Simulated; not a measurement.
**C2H2O (ethynol): r2SCAN/cc-pVTZ**

Aim: the electronic atomisation energy of C2H2O (ethynol) at r2SCAN/cc-pVTZ, from 4 runs. 

The results are computed with an electronic-structure code.

27 further runs of the same task are left out: 27 set aside as unsound or not needed.

### Step 1. The structure to begin with

The species is C2H2O (5 atoms), meant as a singlet with charge 0. SMILES: `C#CO`. The coordinates come from a PBE0-D4/def2-TZVP relaxation.

Bond lengths: C1–C2 1.198 Å, C2–O3 1.301 Å, C1–H4 1.062 Å, O3–H5 0.964 Å. Angles: C1–C2–O3 176.6°, C2–C1–H4 179.7°, C2–O3–H5 110.2°.

### Step 2. The energy at r2SCAN/cc-pVTZ

Input file job.yaml:

```yaml
crystal:
  periodic: [false, false, false]
  atoms:
    - symbol: C
      position_ang: [-1.027960, 0.038650, -0.424070]
    - symbol: C
      position_ang: [0.009820, -0.053000, 0.166870]
    - symbol: O
      position_ang: [1.097770, -0.176120, 0.869910]
    - symbol: H
      position_ang: [-1.945390, 0.121870, -0.953240]
    - symbol: H
      position_ang: [1.865760, 0.068610, 0.340550]
basis:
  gaussian:
    orbitals: cc-pVTZ
hamiltonian:
  xc: {name: r2SCAN}
accuracy: high
output: {orbitals: {seedname: orbitals}}
```

Run with:

```bash
$ dft run job.yaml --threads 1 --pin off --max-ram 3480MiB --events-out events.jsonl --progress --plain --runs-dir runs
```

Log:

```text
Warning: RAYON_NUM_THREADS=1 ignored (pool sized by the plan → 1); use --threads N
Functional definition: r2SCAN
  name "r2SCAN"
  parameter k0 = 0.174
  parameter k1 = 0.065
  parameter a1 = 4.9479
  exchange = r2scan_x(k0 = k0, k1 = k1, a1 = a1)
  correlation = r2scan_c
1888 factors; integrals over basis functions are off by at most 3.2e-9 eV
mean field evaluation 1: about -4144.1470 eV, gradient 5.4e1 eV
mean field evaluation 2: about -4141.4624 eV, gradient 6.1e1 eV
mean field evaluation 4: about -4150.1054 eV, gradient 4.2e0 eV
mean field evaluation 8: about -4150.1397 eV, gradient 3.6e-1 eV
mean field evaluation 16: about -4150.1400 eV, gradient 9.3e-6 eV
mean field -4150.13996806 eV, -152.5148307604 hartree, gradient 9.0e-8 eV, S^2 0.000000; 0 other end points of the search recorded, 0 dependent functions left out
reference -4150.13996866 eV, -152.5148307822 hartree; 11, 11 occupied and 107, 107 virtual orbitals, 1888 factors
Total energy: -4150.13996866 eV, -152.5148307822 hartree
```

It took 7.8 s on 1 thread of Arm Neoverse V1, shared host; peak memory 0.29 GiB.

### Step 3. The C atom

Input file run.yaml:

```yaml
crystal:
  periodic: [false, false, false]
  atoms:
    - {symbol: C, position_ang: [0.000000, 0.000000, 0.000000]}
basis:
  gaussian:
    orbitals: cc-pVTZ
magnetization:
  spin_polarized: true
  initial_magnetization: 2
hamiltonian:
  xc: r2scan
accuracy: high
```

Run the same way, it converges to -37.83209 Eh (log not shown).

### Step 4. The H atom at the same level

Input file in.yaml:

```yaml
crystal:
  periodic: [false, false, false]
  atoms:
    - {symbol: H, position_ang: [0.000000, 0.000000, 0.000000]}
basis:
  gaussian: {orbitals: cc-pVTZ}
magnetization: {spin_polarized: true, initial_magnetization: 1}
hamiltonian: {xc: {name: r2SCAN}}
accuracy: high
```

Run the same way, it converges to -0.49993 Eh (log not shown).

### Step 5. The O atom, same level

Input file molecule.yaml:

```yaml
crystal:
  periodic: [false, false, false]
  atoms:
    - {symbol: O, position_ang: [0.000000, 0.000000, 0.000000]}
basis:
  gaussian: {orbitals: cc-pVTZ}
magnetization: {spin_polarized: true, initial_magnetization: 2}
hamiltonian: {xc: r2scan}
accuracy: high
```

Run the same way, it converges to -75.05462 Eh (log not shown).

### Step 6. What came out

At r2SCAN/cc-pVTZ:

```
                     quantity          value
       molecule: total energy  -152.51483 Eh
        molecule: HOMO energy       -6.17 eV
        molecule: LUMO energy        0.34 eV
      molecule: HOMO–LUMO gap        6.51 eV
         C atom: total energy   -37.83209 Eh
                 C atom: ⟨S²⟩          2.006
         H atom: total energy    -0.49993 Eh
                 H atom: ⟨S²⟩          0.750
         O atom: total energy   -75.05462 Eh
                 O atom: ⟨S²⟩          2.004
electronic atomisation energy      21.665 eV
```

What this shows: Taking the molecule apart into free atoms costs 21.67 eV (2090 kJ/mol), before zero-point energy and without spin-orbit coupling.
